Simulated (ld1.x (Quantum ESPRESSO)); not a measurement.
# A TM potential for Re, from input to tests, part 2 of 2

Aim: build the potential from the settings below, then test how well it stands in for the atom: other configurations, scattering, ghost states and the plane-wave cutoff that it needs.

ld1.x (Quantum ESPRESSO) 7.5; LDA (PW92), scalar-relativistic. The steps go on from the part before.

## (3) Testing the new file in other configurations

Input file Re.test.in:

```
 &input
   title='Re', zed=75., rel=1, dft='PW', iswitch=2,
   config='[Xe] 4f14 5d5 6s1 6p0'
 /
 &test
   file_pseudo='Re.UPF', nconf=10,
   configts(1)='5d5 6s1 6p0',
   configts(2)='5d5 6s2 6p0',
   configts(3)='5d5 6s0 6p0',
   configts(4)='5d4 6s0 6p0',
   configts(5)='5d5 6s0 6p1',
   configts(6)='5d5 6s1.5 6p0',
   configts(7)='5d3 6s0 6p0',
   configts(8)='5d5 6s1 6p1',
   configts(9)='5d5 6s1 6p0', lsdts(9)=1,
   configts(10)='5d5 6s2 6p0', lsdts(10)=1
 /
```

The run is started by

```bash
$ ld1.x < Re.test.in > Re.test.out
```

Re.test.out, the pseudopotential blocks, each with the warnings that came before it:

```text
     ---------------------- Testing the pseudopotential ----------------------

     Re
     scalar relativistic calculation

     atomic number is 75.00   valence charge is  7.00
     dft =PW   lsd =0 sic =0 latt =0  beta=0.20 tr2=1.0E-14
     mesh =1275 r(mesh) = 100.23444 xmin = -7.00 dx = 0.01250

     n l     nl             e AE (Ry)        e PS (Ry)    De AE-PS (Ry)
     3 2     5D   1( 5.00)       -0.97072       -0.97071       -0.00001
     1 0     6S   1( 1.00)       -0.95503       -0.95503       -0.00000
     2 1     6P   1( 0.00)       -0.52633       -0.52632       -0.00000

     eps = 6.6E-15  iter =  5

     Etot =  -33364.503888 Ry,  -16682.251944 Ha, -453947.201106 eV
     Etotps =   -20.805336 Ry,     -10.402668 Ha,    -283.071015 eV

     Ekin =      18.702771 Ry,       9.351386 Ha,     254.464169 eV
     Encl =     -56.218636 Ry,     -28.109318 Ha,    -764.893504 eV
     Ehrt =      16.204165 Ry,       8.102083 Ha,     220.468900 eV
     Ecxc =      -3.946405 Ry,      -1.973202 Ha,     -53.693570 eV
     Epseu=       4.452768 Ry,       2.226384 Ha,      60.582989 eV

     ---------------------- End of pseudopotential test ----------------------

     ---------------------- Testing the pseudopotential ----------------------

     Re
     scalar relativistic calculation

     atomic number is 75.00   valence charge is  7.00
     dft =PW   lsd =0 sic =0 latt =0  beta=0.20 tr2=1.0E-14
     mesh =1275 r(mesh) = 100.23444 xmin = -7.00 dx = 0.01250

     n l     nl             e AE (Ry)        e PS (Ry)    De AE-PS (Ry)
     3 2     5D   1( 5.00)       -0.40942       -0.41213        0.00270
     1 0     6S   1( 2.00)       -0.45235       -0.45404        0.00169
     2 1     6P   1( 0.00)       -0.10531       -0.10568        0.00037

     eps = 6.2E-15  iter = 12

     Etot =  -33365.202720 Ry,  -16682.601360 Ha, -453956.709200 eV
     Etotps =   -21.505430 Ry,     -10.752715 Ha,    -292.596278 eV
     dEtot_ae =      -0.698832 Ry
     dEtot_ps =      -0.700094 Ry,   Delta E=       0.001262 Ry

     Ekin =      18.198706 Ry,       9.099353 Ha,     247.606007 eV
     Encl =     -59.931403 Ry,     -29.965702 Ha,    -815.408284 eV
     Ehrt =      19.870852 Ry,       9.935426 Ha,     270.356714 eV
     Ecxc =      -4.366301 Ry,      -2.183150 Ha,     -59.406545 eV
     Epseu=       4.722716 Ry,       2.361358 Ha,      64.255828 eV

     ---------------------- End of pseudopotential test ----------------------

     ---------------------- Testing the pseudopotential ----------------------

     Re
     scalar relativistic calculation

     atomic number is 75.00   valence charge is  7.00
     dft =PW   lsd =0 sic =0 latt =0  beta=0.20 tr2=1.0E-14
     mesh =1275 r(mesh) = 100.23444 xmin = -7.00 dx = 0.01250

     n l     nl             e AE (Ry)        e PS (Ry)    De AE-PS (Ry)
     3 2     5D   1( 5.00)       -1.59687       -1.59444       -0.00243
     1 0     6S   1( 0.00)       -1.50179       -1.49926       -0.00253
     2 1     6P   1( 0.00)       -0.99775       -0.99666       -0.00109

     eps = 1.7E-16  iter =  7

     Etot =  -33363.278556 Ry,  -16681.639278 Ha, -453930.529614 eV
     Etotps =   -19.581007 Ry,      -9.790504 Ha,    -266.413179 eV
     dEtot_ae =       1.225332 Ry
     dEtot_ps =       1.224328 Ry,   Delta E=       0.001004 Ry

     Ekin =      19.264596 Ry,       9.632298 Ha,     262.108175 eV
     Encl =     -51.866891 Ry,     -25.933445 Ha,    -705.684997 eV
     Ehrt =      12.681120 Ry,       6.340560 Ha,     172.535430 eV
     Ecxc =      -3.499479 Ry,      -1.749740 Ha,     -47.612839 eV
     Epseu=       3.839647 Ry,       1.919823 Ha,      52.241053 eV

     ---------------------- End of pseudopotential test ----------------------

     Warning: n=1, l=0 expected 0 nodes, found 1
     Warning: n=2, l=1 expected 0 nodes, found 1
     ---------------------- Testing the pseudopotential ----------------------

     Re
     scalar relativistic calculation

     atomic number is 75.00   valence charge is  7.00
     dft =PW   lsd =0 sic =0 latt =0  beta=0.20 tr2=1.0E-14
     mesh =1275 r(mesh) = 100.23444 xmin = -7.00 dx = 0.01250

     n l     nl             e AE (Ry)        e PS (Ry)    De AE-PS (Ry)
     3 2     5D   1( 4.00)       -2.45363       -2.45211       -0.00152
     1 0     6S   1( 0.00)       -2.18770       -2.18770        0.00000
     2 1     6P   1( 0.00)       -1.58903       -1.58903        0.00000

     eps = 7.6E-17  iter =  7

     Etot =  -33361.261337 Ry,  -16680.630669 Ha, -453903.083950 eV
     Etotps =   -17.565472 Ry,      -8.782736 Ha,    -238.990420 eV
     dEtot_ae =       3.242551 Ry
     dEtot_ps =       3.239864 Ry,   Delta E=       0.002687 Ry

     Ekin =      16.929672 Ry,       8.464836 Ha,     230.339919 eV
     Encl =     -43.867001 Ry,     -21.933501 Ha,    -596.840954 eV
     Ehrt =       8.605331 Ry,       4.302665 Ha,     117.081489 eV
     Ecxc =      -2.769971 Ry,      -1.384986 Ha,     -37.687377 eV
     Epseu=       3.536498 Ry,       1.768249 Ha,      48.116503 eV

     ---------------------- End of pseudopotential test ----------------------

     ---------------------- Testing the pseudopotential ----------------------

     Re
     scalar relativistic calculation

     atomic number is 75.00   valence charge is  7.00
     dft =PW   lsd =0 sic =0 latt =0  beta=0.20 tr2=1.0E-14
     mesh =1275 r(mesh) = 100.23444 xmin = -7.00 dx = 0.01250

     n l     nl             e AE (Ry)        e PS (Ry)    De AE-PS (Ry)
     3 2     5D   1( 5.00)       -1.06973       -1.06933       -0.00039
     1 0     6S   1( 0.00)       -1.02707       -1.02560       -0.00147
     2 1     6P   1( 1.00)       -0.58621       -0.58558       -0.00063

     eps = 3.1E-15  iter =  7

     Etot =  -33364.069782 Ry,  -16682.034891 Ha, -453941.294794 eV
     Etotps =   -20.371592 Ry,     -10.185796 Ha,    -277.169626 eV
     dEtot_ae =       0.434106 Ry
     dEtot_ps =       0.433744 Ry,   Delta E=       0.000362 Ry

     Ekin =      19.164531 Ry,       9.582265 Ha,     260.746724 eV
     Encl =     -55.438208 Ry,     -27.719104 Ha,    -754.275246 eV
     Ehrt =      15.607847 Ry,       7.803924 Ha,     212.355581 eV
     Ecxc =      -3.819928 Ry,      -1.909964 Ha,     -51.972763 eV
     Epseu=       4.114166 Ry,       2.057083 Ha,      55.976078 eV

     ---------------------- End of pseudopotential test ----------------------

     ---------------------- Testing the pseudopotential ----------------------

     Re
     scalar relativistic calculation

     atomic number is 75.00   valence charge is  7.00
     dft =PW   lsd =0 sic =0 latt =0  beta=0.20 tr2=1.0E-14
     mesh =1275 r(mesh) = 100.23444 xmin = -7.00 dx = 0.01250

     n l     nl             e AE (Ry)        e PS (Ry)    De AE-PS (Ry)
     3 2     5D   1( 5.00)       -0.68071       -0.68233        0.00162
     1 0     6S   1( 1.50)       -0.69676       -0.69788        0.00112
     2 1     6P   1( 0.00)       -0.30704       -0.30741        0.00037

     eps = 5.0E-16  iter = 14

     Etot =  -33364.916190 Ry,  -16682.458095 Ha, -453952.810760 eV
     Etotps =   -21.218068 Ry,     -10.609034 Ha,    -288.686524 eV
     dEtot_ae =      -0.412302 Ry
     dEtot_ps =      -0.412732 Ry,   Delta E=       0.000430 Ry

     Ekin =      18.448710 Ry,       9.224355 Ha,     251.007493 eV
     Encl =     -58.153058 Ry,     -29.076529 Ha,    -791.212666 eV
     Ehrt =      18.032056 Ry,       9.016028 Ha,     245.338624 eV
     Ecxc =      -4.161811 Ry,      -2.080906 Ha,     -56.624324 eV
     Epseu=       4.616035 Ry,       2.308017 Ha,      62.804350 eV

     ---------------------- End of pseudopotential test ----------------------

     ---------------------- Testing the pseudopotential ----------------------

     Re
     scalar relativistic calculation

     atomic number is 75.00   valence charge is  7.00
     dft =PW   lsd =0 sic =0 latt =0  beta=0.20 tr2=1.0E-14
     mesh =1275 r(mesh) = 100.23444 xmin = -7.00 dx = 0.01250

     n l     nl             e AE (Ry)        e PS (Ry)    De AE-PS (Ry)
     3 2     5D   1( 3.00)       -3.39402       -3.39159       -0.00243
     1 0     6S   1( 0.00)       -2.93258       -2.93258        0.00000
     2 1     6P   1( 0.00)       -2.24340       -2.73277        0.48938  !

     eps = 1.3E-15  iter =  7

     Etot =  -33358.344511 Ry,  -16679.172255 Ha, -453863.398507 eV
     Etotps =   -14.649519 Ry,      -7.324760 Ha,    -199.316865 eV
     dEtot_ae =       6.159377 Ry
     dEtot_ps =       6.155816 Ry,   Delta E=       0.003561 Ry

     Ekin =      13.804273 Ry,       6.902137 Ha,     187.816704 eV
     Encl =     -34.569422 Ry,     -17.284711 Ha,    -470.340942 eV
     Ehrt =       5.085654 Ry,       2.542827 Ha,      69.193853 eV
     Ecxc =      -1.997522 Ry,      -0.998761 Ha,     -27.177668 eV
     Epseu=       3.027496 Ry,       1.513748 Ha,      41.191188 eV

     ---------------------- End of pseudopotential test ----------------------

     ---------------------- Testing the pseudopotential ----------------------

     Re
     scalar relativistic calculation

     atomic number is 75.00   valence charge is  7.00
     dft =PW   lsd =0 sic =0 latt =0  beta=0.20 tr2=1.0E-14
     mesh =1275 r(mesh) = 100.23444 xmin = -7.00 dx = 0.01250

     n l     nl             e AE (Ry)        e PS (Ry)    De AE-PS (Ry)
     3 2     5D   1( 5.00)       -0.52222       -0.52405        0.00183
     1 0     6S   1( 1.00)       -0.53637       -0.53704        0.00067
     2 1     6P   1( 1.00)       -0.16704       -0.16727        0.00023

     eps = 4.9E-15  iter = 12

     Etot =  -33364.845222 Ry,  -16682.422611 Ha, -453951.845191 eV
     Etotps =   -21.146973 Ry,     -10.573486 Ha,    -287.719220 eV
     dEtot_ae =      -0.341334 Ry
     dEtot_ps =      -0.341637 Ry,   Delta E=       0.000303 Ry

     Ekin =      18.646436 Ry,       9.323218 Ha,     253.697685 eV
     Encl =     -59.192192 Ry,     -29.596096 Ha,    -805.350805 eV
     Ehrt =      19.113719 Ry,       9.556860 Ha,     260.055397 eV
     Ecxc =      -4.226554 Ry,      -2.113277 Ha,     -57.505193 eV
     Epseu=       4.511618 Ry,       2.255809 Ha,      61.383697 eV

     ---------------------- End of pseudopotential test ----------------------

     ---------------------- Testing the pseudopotential ----------------------

     Re
     scalar relativistic calculation

     atomic number is 75.00   valence charge is  7.00
     dft =PW   lsd =1 sic =0 latt =0  beta=0.20 tr2=1.0E-14
     mesh =1275 r(mesh) = 100.23444 xmin = -7.00 dx = 0.01250

     n l     nl             e AE (Ry)        e PS (Ry)    De AE-PS (Ry)
     3 2     5D   1( 5.00)       -1.04714       -1.07071        0.02357  !
     1 0     6S   1( 1.00)       -1.01526       -1.01341       -0.00185
     2 1     6P   1( 0.00)       -0.56302       -0.55981       -0.00322
     3 2     5D   2( 0.00)       -0.80404       -0.45408       -0.34996  !
     1 0     6S   2( 0.00)       -0.81090       -0.68645       -0.12445  !
     2 1     6P   2( 0.00)       -0.43032       -0.37821       -0.05211  !

     eps = 2.5E-15  iter = 11

     Etot =  -33364.844715 Ry,  -16682.422357 Ha, -453951.838289 eV
     Etotps =   -21.423919 Ry,     -10.711959 Ha,    -291.487265 eV
     dEtot_ae =      -0.340827 Ry
     dEtot_ps =      -0.618583 Ry,   Delta E=       0.277756 Ry

     Ekin =      19.238715 Ry,       9.619358 Ha,     261.756053 eV
     Encl =     -57.288591 Ry,     -28.644295 Ha,    -779.450984 eV
     Ehrt =      16.548201 Ry,       8.274100 Ha,     225.149742 eV
     Ecxc =      -4.654003 Ry,      -2.327002 Ha,     -63.320940 eV
     Epseu=       4.731759 Ry,       2.365880 Ha,      64.378864 eV

     ---------------------- End of pseudopotential test ----------------------

     ---------------------- Testing the pseudopotential ----------------------

     Re
     scalar relativistic calculation

     atomic number is 75.00   valence charge is  7.00
     dft =PW   lsd =1 sic =0 latt =0  beta=0.20 tr2=1.0E-14
     mesh =1275 r(mesh) = 100.23444 xmin = -7.00 dx = 0.01250

     n l     nl             e AE (Ry)        e PS (Ry)    De AE-PS (Ry)
     3 2     5D   1( 5.00)       -0.47753       -0.51348        0.03596  !
     1 0     6S   1( 1.00)       -0.49544       -0.50149        0.00605  !
     2 1     6P   1( 0.00)       -0.12362       -0.12543        0.00180
     3 2     5D   2( 0.00)       -0.28339       -0.11107       -0.17232  !
     1 0     6S   2( 1.00)       -0.38021       -0.35525       -0.02496  !
     2 1     6P   2( 0.00)       -0.07966       -0.07681       -0.00284

     eps = 7.2E-15  iter = 15

     Etot =  -33365.443360 Ry,  -16682.721680 Ha, -453959.983266 eV
     Etotps =   -21.981374 Ry,     -10.990687 Ha,    -299.071824 eV
     dEtot_ae =      -0.939471 Ry
     dEtot_ps =      -1.176038 Ry,   Delta E=       0.236566 Ry

     Ekin =      19.027990 Ry,       9.513995 Ha,     258.888992 eV
     Encl =     -60.939414 Ry,     -30.469707 Ha,    -829.122970 eV
     Ehrt =      20.111460 Ry,      10.055730 Ha,     273.630352 eV
     Ecxc =      -4.919322 Ry,      -2.459661 Ha,     -66.930792 eV
     Epseu=       4.737913 Ry,       2.368957 Ha,      64.462594 eV

     ---------------------- End of pseudopotential test ----------------------
```

The tests as a table, with energies relative to 5d5 6s1 6p0. Spin-polarised rows fill open shells by Hund's rule and count from the unpolarised reference. A star marks tests that logged a warning.

| valence configuration | charge | ΔE all-electron (eV) | error AE − PS (meV) |
| --- | --- | --- | --- |
| 5d5 6s2 6p0 | 0 | -9.508 | +17 |
| 5d5 6s0 6p0 | +2 | 16.671 | +14 |
| 5d4 6s0 6p0 * | +3 | 44.117 | +37 |
| 5d5 6s0 6p1 | +1 | 5.906 | +4.9 |
| 5d5 6s1.5 6p0 | +0.5 | -5.610 | +5.9 |
| 5d3 6s0 6p0 | +4 | 83.803 | +48 |
| 5d5 6s1 6p1 | 0 | -4.644 | +4.1 |
| 5d5 6s1 6p0 (spin-polarised) | +1 | -4.637 | +3779 |
| 5d5 6s2 6p0 (spin-polarised) | 0 | -12.782 | +3219 |

## (4) Does it scatter like the atom?

Taken from the files of the generation run. The phase is arctan(r·u′/u) with u = r·R, unwrapped, with energies in Ry. A pole is an energy at which the radial function vanishes at the test radius. The pseudo phase is shifted by a multiple of π to meet the all-electron one at the reference energy. Levels narrower than the energy grid can be missing from the poles. The last column is the largest difference on the grid between −1 and +1 Ry.

| channel | radius (bohr) | reference (Ry) | poles AE | poles PS | window around the reference with phases within 0.05 rad (Ry) | largest difference near zero (rad) |
| --- | --- | --- | --- | --- | --- | --- |
| s | 2.59 | -0.96 | 1.58 | -0.34, 2.10 | below -0.6 | 3.090 |
| p | 2.59 | -0.53 | 3.33 | 1.48 | below -0.1 | 0.189 |
| d | 2.59 | -0.97 | -0.41 | -0.41 | below 2.0 | 0.003 |

Phases (rad) along the scan:

```
E (Ry)    s AE    s PS    p AE    p PS
 -3.00   1.243   1.233   1.344   1.310
 -2.52   1.175   1.162   1.304   1.279
 -2.04   1.055   1.039   1.257   1.238
 -1.56   0.792   0.774   1.189   1.175
 -1.08   0.084   0.080   1.079   1.071
 -0.60  -0.851  -0.898   0.862   0.862
 -0.12  -1.239  -4.162   0.341   0.310
  0.36  -1.401  -4.469  -0.560  -0.729
  0.84  -1.489  -4.578  -1.081  -1.270
  1.32  -1.546  -4.643  -1.299  -1.510
  1.80  -1.590  -4.689  -1.410  -1.696
  2.28  -1.627  -4.725  -1.479  -2.004
  2.76  -1.662  -4.756  -1.527  -3.153
  3.24  -1.699  -4.785  -1.564  -4.180
  3.72  -1.743  -4.815  -1.596  -4.428
  4.20  -1.800  -4.849  -1.625  -4.532
  4.68  -1.887  -4.891  -1.655  -4.591
```

## (5) Plane-wave convergence, by spherical Bessel functions

A separate test, outside the generator: the pseudo-atom's Hamiltonian at the reference potential is diagonalised in spherical Bessel functions j_l(qr) that vanish at 20 bohr, with q² up to the cutoff.

All-electron valence levels (Ry): 6s -0.9550, 6p -0.5263, 5d -0.9707. The lowest levels of each channel (Ry) by cutoff; the last column sums, over occupied levels, occupation times the distance from the level at 400 Ry. A positive value at high cutoff is not a bound level.

```csv
cutoff (Ry),s #1,s #2,p #1,p #2,d #1,f #1,Σ f·Δε (mRy)
8,-4.5560,-0.8972,-0.5522,-0.1502,-0.5992,-0.0568,1915.2
12,-8.8116,-0.9373,-1.0450,-0.4674,-0.7767,-0.0569,987.9
15,-10.5695,-0.9467,-2.7141,-0.5212,-0.8466,-0.0570,628.7
21,-13.5064,-0.9533,-4.4187,-0.5259,-0.9442,-0.0570,134.5
25,-14.2063,-0.9534,-5.2619,-0.5260,-0.9590,-0.0571,60.2
35,-15.4252,-0.9543,-6.3315,-0.5262,-0.9702,-0.0571,3.3
40,-15.7730,-0.9547,-6.5844,-0.5262,-0.9704,-0.0571,1.8
50,-16.1451,-0.9547,-7.0235,-0.5263,-0.9705,-0.0571,1.3
55,-16.2342,-0.9548,-7.1251,-0.5263,-0.9706,-0.0572,0.9
70,-16.3575,-0.9549,-7.2668,-0.5263,-0.9707,-0.0572,0.1
400,-16.3889,-0.9550,-7.3209,-0.5263,-0.9707,-0.0572,0.0
```

The sum stays within 10 mRy from 35 Ry and within 1 mRy from 55 Ry. The sum leaves out empty levels, which can need more. Ghost test: ghost states, bound below the all-electron valence or empty levels of the same l: s at -223.0 eV, p at -99.6 eV.

## (6) Results

What follows sums up all 2 parts.

| quantity | value |
| --- | --- |
| cutoffs for 10 and 1 mRy, occupied levels | 35 Ry and 55 Ry |
| bound ghosts | s at -222.98 eV, p at -99.61 eV |
| largest test error (AE − PS), unpolarised tests | +48 meV, for 5d3 6s0 6p0 |
| largest phase difference near zero energy, channels read | 3.090 rad |

What this shows: It has a bound ghost (s, p), a state that the atom doesn't have, and that rules the file out. The worst unpolarised test, 5d3 6s0 6p0, is off by 48 meV on 83.8 eV; by total energies transferability rates as fair. That test lies far up in energy; among those under 40 eV, nearer to bonding, the largest error is 17 meV. The spin-polarised tests miss by far more, up to 3779 meV (5d5 6s1 6p0). It counts as soft on the atom at that tolerance, with 35 Ry needed at the looser tolerance. Near zero energy the largest phase difference among the channels read is 3.09 rad, in the s channel. A step near π is an extra or missing state, not a misfit of shape. In the p channel the atom's pole at 3.33 Ry sits lower, at 1.48 Ry, in the pseudo curve. The pseudo curves have a pole with no partner nearby in the atom's: s at -0.34 Ry. All of this concerns the isolated atom, not yet a solid.

The calculation behind this needed 2.2 s of wall time on one thread of Arm Neoverse V1. The machine was shared, so the time is rough.
